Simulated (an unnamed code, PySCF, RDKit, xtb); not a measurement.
# Which structure has the formula CH4Be?, part 2 of 2

Given the formula CH4Be and nothing else, which arrangement of the atoms is the most stable in the gas at 298.15 K, and what are its properties?

xtb, the unnamed code and PySCF; isolated molecules. The steps go on from the part before.

## (13) Frequencies after a tight-binding relaxation (GFN2-xTB)

The input, start.xyz:

```xyz
6
c013
C      0.376824    -0.918036     1.131505
Be    -0.861655     0.208134     1.096965
H      0.698164    -1.151063     2.153059
H      0.085398    -1.869071     0.671218
H      1.267698    -0.571698     0.595213
H     -1.852400     1.108664     1.068730
```

Launch:

```sh
$ xtb start.xyz --gfn 2 --ohess tight
```

Log, shortened:

```text
* xtb version 6.7.1
[...]
          :  # basis functions                  12          :
[...]
          :  # electrons                        10          :
[...]
          :  Hamiltonian                  GFN2-xTB          :
[...]
          :  net charge                          0          :
          :  unpaired electrons                  0          :
[...]
   *** convergence criteria satisfied after 15 iterations ***
[...]
   *** GEOMETRY OPTIMIZATION CONVERGED AFTER 6 ITERATIONS ***
[...]
   *** convergence criteria satisfied after 3 iterations ***
[...]
         ::                     SUMMARY                     ::
         :::::::::::::::::::::::::::::::::::::::::::::::::::::
         :: total energy              -4.835123535608 Eh    ::
         :: gradient norm              0.000027310499 Eh/a0 ::
         :: HOMO-LUMO gap              5.125126238534 eV    ::
         ::.................................................::
         :: SCC energy                -4.903112721980 Eh    ::
         :: -> isotropic ES           -0.026411279339 Eh    ::
         :: -> anisotropic ES          0.005096486659 Eh    ::
         :: -> anisotropic XC         -0.003497738892 Eh    ::
         :: -> dispersion             -0.001351665466 Eh    ::
         :: repulsion energy           0.067989186372 Eh    ::
         :: add. restraining           0.000000000000 Eh    ::
         :: total charge               0.000000000000 e     ::
         :::::::::::::::::::::::::::::::::::::::::::::::::::::
[...]
         5        2.0000           -0.3726008             -10.1390 (HOMO)
         6                         -0.1842559              -5.0139 (LUMO)
[...]
     #   Z          covCN         q      C6AA      α(0)
     1   6          3.611    -0.292    27.177     7.527
     2   4          1.724     0.480    14.267     8.798
     3   1          0.924     0.014     2.822     2.627
     4   1          0.924     0.014     2.822     2.627
     5   1          0.924     0.014     2.822     2.627
     6   1          0.886    -0.231    13.476     5.746
[...]
          | TOTAL ENERGY               -4.835123535607 Eh   |
          | TOTAL ENTHALPY             -4.789441713724 Eh   |
          | TOTAL FREE ENERGY          -4.816547562639 Eh   |
          | GRADIENT NORM               0.000027315910 Eh/α |
[...]
```

## (14) Electronic excitations (TD-B3LYP/def2-SVPD)

An in-house driver calls PySCF's response routines at TD-B3LYP/def2-SVPD; it has no typed input.

Log:

```text
coarse grid: 4632 points
cycle   1  E = -55.1665368216  dE = -1.070e-01  |g| = 4.003e-01  |ddm| = 2.623e+00
cycle   2  E = -55.1434806045  dE =  2.306e-02  |g| = 4.856e-01  |ddm| = 8.757e-01
cycle   3  E = -55.2105191820  dE = -6.704e-02  |g| = 1.851e-02  |ddm| = 5.270e-01
cycle   4  E = -55.2106548909  dE = -1.357e-04  |g| = 2.559e-03  |ddm| = 3.785e-02
cycle   5  E = -55.2106580371  dE = -3.146e-06  |g| = 3.056e-04  |ddm| = 6.377e-03
final grid: 43728 points
cycle   6  E = -55.2133964457  dE = -1.586e-05  |g| = 3.656e-03  |ddm| = 3.552e-02
cycle   7  E = -55.2133943164  dE =  2.129e-06  |g| = 4.631e-03  |ddm| = 8.448e-03
cycle   8  E = -55.2134000413  dE = -5.725e-06  |g| = 6.638e-05  |ddm| = 4.609e-03
cycle   9  E = -55.2134000428  dE = -1.418e-09  |g| = 1.167e-05  |ddm| = 1.398e-04
cycle  10  E = -55.2134000428  dE = -4.438e-11  |g| = 2.325e-06  |ddm| = 2.469e-05
converged SCF energy = -55.2134000428

Static polarisability (au): isotropic 31.426, principal 29.632 29.633 35.012

Singlet excitations
state   eV       nm        f      main configurations
  1   6.4002    193.7   0.00120   H->L 0.97
  2   6.4005    193.7   0.00120   H->L+1 0.97
  3   7.6369    162.3   0.16699   H->L+2 0.96
  4   7.8308    158.3   0.19418   H-1->L 0.97
  5   7.8312    158.3   0.19422   H-1->L+1 0.97
  6   8.5296    145.4   0.02872   H-1->L+2 0.76, H->L+3 0.21
  7   8.7904    141.0   0.02465   H->L+4 0.94
  8   8.7905    141.0   0.02469   H->L+5 0.94

Triplet excitations (Tamm-Dancoff, eV): 5.9834 5.9837 6.6163
```

The roots found:

```tsv
excited state	energy (eV)	strength
1	6.400	0.0012
2	6.401	0.0012
3	7.637	0.1670
4	7.831	0.1942
5	7.831	0.1942
6	8.530	0.0287
7	8.790	0.0246
8	8.790	0.0247
```

## (15) NMR shieldings (GIAO PBE0/pcSseg-1)

An in-house driver calls PySCF's response routines at GIAO PBE0/pcSseg-1; it has no typed input.

Log:

```text
coarse grid: 4632 points
cycle   1  E = -55.1072132769  dE = -9.991e-02  |g| = 3.650e-01  |ddm| = 1.890e+00
cycle   2  E = -55.0975733679  dE =  9.640e-03  |g| = 4.077e-01  |ddm| = 6.010e-01
cycle   3  E = -55.1427687622  dE = -4.520e-02  |g| = 1.360e-02  |ddm| = 3.338e-01
cycle   4  E = -55.1428369688  dE = -6.821e-05  |g| = 2.163e-03  |ddm| = 1.986e-02
cycle   5  E = -55.1428389707  dE = -2.002e-06  |g| = 3.424e-04  |ddm| = 3.927e-03
final grid: 43728 points
cycle   6  E = -55.1446440711  dE = -1.360e-05  |g| = 4.936e-03  |ddm| = 1.101e-02
cycle   7  E = -55.1446417465  dE =  2.325e-06  |g| = 5.800e-03  |ddm| = 7.625e-03
cycle   8  E = -55.1446503765  dE = -8.630e-06  |g| = 4.040e-05  |ddm| = 4.116e-03
cycle   9  E = -55.1446503769  dE = -4.000e-10  |g| = 7.728e-06  |ddm| = 5.398e-05
converged SCF energy = -55.1446503769

GIAO shielding tensors (ppm)
atom      isotropic    diamagn.    paramagn.     s11        s22        s33       span
  0 C      194.523     254.724     -60.201    190.278    190.295    202.997     12.720
  1 Be      77.431     145.075     -67.644     39.276     39.276    153.742    114.466
  2 H       31.974      29.252       2.721     28.573     28.839     38.509      9.937
  3 H       31.974      30.564       1.409     28.573     28.840     38.507      9.934
  4 H       31.973      31.439       0.534     28.573     28.840     38.508      9.935
  5 H       27.955      28.095      -0.139     25.897     25.897     32.072      6.175
```

Isotropic shieldings, averaged over atoms that the bond graph makes equivalent (absolute, not shifts):

```tsv
atoms	shielding (ppm)
C1	194.5
Be2	77.4
H3, H4, H5	31.97
H6	27.96
```

## (16) The cation at the same geometry (PBE0/def2-TZVPD)

The input, input.yaml:

```yaml
crystal:
  periodic: [false, false, false]
  atoms:
    - {symbol: C, position_ang: [0.376824, -0.918036, 1.131505]}
    - {symbol: Be, position_ang: [-0.861655, 0.208134, 1.096965]}
    - {symbol: H, position_ang: [0.698164, -1.151063, 2.153059]}
    - {symbol: H, position_ang: [0.085398, -1.869071, 0.671218]}
    - {symbol: H, position_ang: [1.267698, -0.571698, 0.595213]}
    - {symbol: H, position_ang: [-1.852400, 1.108664, 1.068730]}
basis:
  gaussian:
    orbitals: def2-TZVPD
magnetization:
  spin_polarized: true
  initial_magnetization: 1
hamiltonian:
  xc: pbe0
total_charge: 1
```

Launch:

```sh
$ dft run input.yaml --threads 1 --pin off --max-ram 2610MiB --events-out events.jsonl --progress --plain --runs-dir runs
```

Log:

```text
Warning: RAYON_NUM_THREADS=1 ignored (pool sized by the plan → 1); use --threads N
Functional definition: PBE0
  name "PBE0"
  parameter a = 0.25
  parameter kappa = 0.804
  parameter beta = 0.06672455060314922
  exchange = (1 - a)*pbe_x(kappa = kappa, mu = beta*pi^2/3) + a*exact_x
  correlation = pbe_c(beta = beta)
535 factors; their error is unknown
mean field evaluation 1: about -1474.5366 eV, gradient 5.7e1 eV
mean field evaluation 2: about -1442.9024 eV, gradient 8.1e1 eV
mean field evaluation 4: about -1489.7140 eV, gradient 9.6e0 eV
mean field evaluation 8: about -1490.4081 eV, gradient 9.2e-2 eV
mean field evaluation 16: about -1490.3973 eV, gradient 6.5e-5 eV
mean field -1490.39728882 eV, -54.7710901365 hartree, gradient 6.5e-5 eV, S^2 0.761126; 0 other end points of the search recorded, 0 dependent functions left out
reference -1490.39731967 eV, -54.7710912703 hartree; 7, 6 occupied and 88, 89 virtual orbitals, 535 factors
Total energy: -1490.39731967 eV, -54.7710912703 hartree
```

Run time: 1.8 s. Hardware: 1 thread of Arm Neoverse V1, shared host.

Difference from the parent: 10.94 eV.

## (17) The anion at the same geometry (PBE0/def2-TZVPD)

Changes to input.yaml since step 16:

```diff
@@ -12,2 +12,3 @@
     orbitals: def2-TZVPD
+total_charge: -1
 magnetization:
@@ -16,3 +17,4 @@
 hamiltonian:
-  xc: pbe0
-total_charge: 1
+  xc: {name: PBE0}
+scf:
+  lower_state_search: "off"
```

Launch:

```sh
$ dft run input.yaml --threads 1 --pin off --max-ram 2610MiB --events-out events.jsonl --progress --plain --runs-dir runs
```

Log, shortened:

```text
Warning: RAYON_NUM_THREADS=1 ignored (pool sized by the plan → 1); use --threads N
Functional definition: PBE0
  name "PBE0"
[...]
535 factors; their error is unknown
[...]
mean field -1500.53971141 eV, -55.1438172919 hartree, gradient 1.0e-5 eV, S^2 0.751003; 0 other end points of the search recorded, 0 dependent functions left out
reference -1500.53974503 eV, -55.1438185274 hartree; 8, 7 occupied and 87, 88 virtual orbitals, 535 factors
Total energy: -1500.53974503 eV, -55.1438185274 hartree
Checks for a lower state left out: stability, starts, cluster_reference, orbital_swaps, neighbouring_geometries, increment
```

Wall time 3.3 s (1 thread of Arm Neoverse V1, shared host).

Parent less the species with the added electron: -0.80 eV. The extra electron isn't bound at this geometry, so the number measures the basis, not the molecule.

## (18) The triplet at the same geometry (PBE0/def2-TZVPD)

Changes to input.yaml since step 17:

```diff
@@ -10,11 +10,4 @@
 basis:
-  gaussian:
-    orbitals: def2-TZVPD
-total_charge: -1
-magnetization:
-  spin_polarized: true
-  initial_magnetization: 1
-hamiltonian:
-  xc: {name: PBE0}
-scf:
-  lower_state_search: "off"
+  gaussian: {orbitals: def2-TZVPD}
+magnetization: {spin_polarized: true, initial_magnetization: 2}
+hamiltonian: {xc: {name: PBE0}}
```

Launch:

```sh
$ dft run input.yaml --threads 1 --pin off --max-ram 2610MiB --events-out events.jsonl --progress --plain --runs-dir runs
```

Log:

```text
Warning: RAYON_NUM_THREADS=1 ignored (pool sized by the plan → 1); use --threads N
Functional definition: PBE0
  name "PBE0"
  parameter a = 0.25
  parameter kappa = 0.804
  parameter beta = 0.06672455060314922
  exchange = (1 - a)*pbe_x(kappa = kappa, mu = beta*pi^2/3) + a*exact_x
  correlation = pbe_c(beta = beta)
535 factors; their error is unknown
mean field evaluation 1: about -1488.3344 eV, gradient 3.7e1 eV
mean field evaluation 2: about -1477.1960 eV, gradient 5.1e1 eV
mean field evaluation 4: about -1495.0956 eV, gradient 5.9e0 eV
mean field evaluation 8: about -1495.3679 eV, gradient 2.5e-1 eV
mean field evaluation 16: about -1495.3585 eV, gradient 2.1e-3 eV
mean field evaluation 32: about -1495.3585 eV, gradient 2.5e-4 eV
mean field evaluation 64: about -1495.3584 eV, gradient 3.9e-2 eV
mean field -1495.35854710 eV, -54.9534130154 hartree, gradient 7.2e-6 eV, S^2 2.005346; 6 other end points of the search recorded, 0 dependent functions left out
reference -1495.35860082 eV, -54.9534149898 hartree; 8, 6 occupied and 87, 89 virtual orbitals, 535 factors
Total energy: -1495.35860082 eV, -54.9534149898 hartree
```

Run time: 26 s. Hardware: 1 thread of Arm Neoverse V1, shared host.

It lies 5.98 eV above the singlet.

## (19) Stability of the closed-shell solution (PBE0/def2-SVP)

The input, input.py:

```python
# [BeH][CH3]
from pyscf import gto, dft

mol = gto.M(
    atom='''
C    0.376824  -0.918036   1.131505
Be  -0.861655   0.208134   1.096965
H    0.698164  -1.151063   2.153059
H    0.085398  -1.869071   0.671218
H    1.267698  -0.571698   0.595213
H   -1.852400   1.108664   1.068730
''',
    verbose=3,
    basis='def2-svp',
    max_memory=1860,
)

mf = dft.RKS(mol, xc='pbe0')
mf = mf.density_fit(auxbasis='def2-universal-jkfit')
mf.grids.level = 3
mf.max_cycle = 100
mf.kernel()
if not mf.converged:
    mf = mf.newton().run(mf.mo_coeff, mf.mo_occ)

e_final = mf.e_tot
print('E(%s) = %.9f' % ('PBE0', e_final))
mo_i, mo_e, stable_i, stable_e = mf.stability(internal=True, external=True, return_status=True)
print('stable: internal', stable_i, 'external', stable_e)
```

Launch:

```sh
$ OMP_NUM_THREADS=1 python input.py
```

Log:

```text
converged SCF energy = -55.1115675982408
E(PBE0) = -55.111567598
<class 'pyscf.df.df_jk.DFRKS'> wavefunction is stable in the internal stability analysis
<class 'pyscf.df.df_jk.DFRKS'> wavefunction is stable in the real -> complex stability analysis
<class 'pyscf.df.df_jk.DFRKS'> wavefunction is stable in the RHF/RKS -> UHF/UKS stability analysis
stable: internal True external True
```

## (20) Results

The summary covers parts 1 to 2.

```
                                                      quantity                                                                   value
                                        lowest structure found                                                [BeH][CH3], singlet, C3v
                                                 next finalist                    [H]1[Be][CH3]1 ‡, triplet, 90.8 kcal/mol higher in G
                     share at equilibrium, among the finalists                                                                 100.0 %
                                                        funnel  10 starts, 3 minima at GFN2-xTB, 5 screening runs, 3 relaxed, 2 ranked
harmonic wavenumbers, lowest and highest (r2SCAN-D4/def2-TZVP)                                                       423 and 3082 cm⁻¹
                           rotational constants, same geometry                                              5.418, 0.6707, 0.6707 cm⁻¹
                               dipole moment (PBE0/def2-TZVPD)                                                                  0.60 D
                                 HOMO energy (PBE0/def2-TZVPD)                                                                -8.40 eV
                                 LUMO energy (PBE0/def2-TZVPD)                                                                -0.28 eV
                               HOMO–LUMO gap (PBE0/def2-TZVPD)                                                                 8.12 eV
                        lowest excitation (TD-B3LYP/def2-SVPD)                                                     6.40 eV (f = 0.001)
           lowest triplet excitation, same level, Tamm-Dancoff                                                                 5.98 eV
                                    vertical ionisation energy                                                                10.94 eV
                                    vertical electron affinity                      -0.80 eV (unbound: the value depends on the basis)
                                 vertical triplet less singlet                                                                +5.98 eV
```

What this shows: The search ends on `[BeH][CH3]`. Among the finalists first place is clear (90.8 kcal/mol); structures outside the list aren't covered. r2SCAN-D4/def2-TZVP, HF/def2-TZVPP and MP2/def2-TZVPP already put its bonding pattern lowest among the structures in one piece. A candidate that fell apart on refinement lay below the next finalist; fragments are not ranked, and their entropy would favour them further. Lowest found is not proven lowest: the search is finite, and each finalist counts with one conformer. Patterns outside the rules of the enumeration were met only by chance.

‡ marks the bonded skeleton alone, with all bonds drawn single: no Lewis structure was assigned that passes a check against the bond lengths.
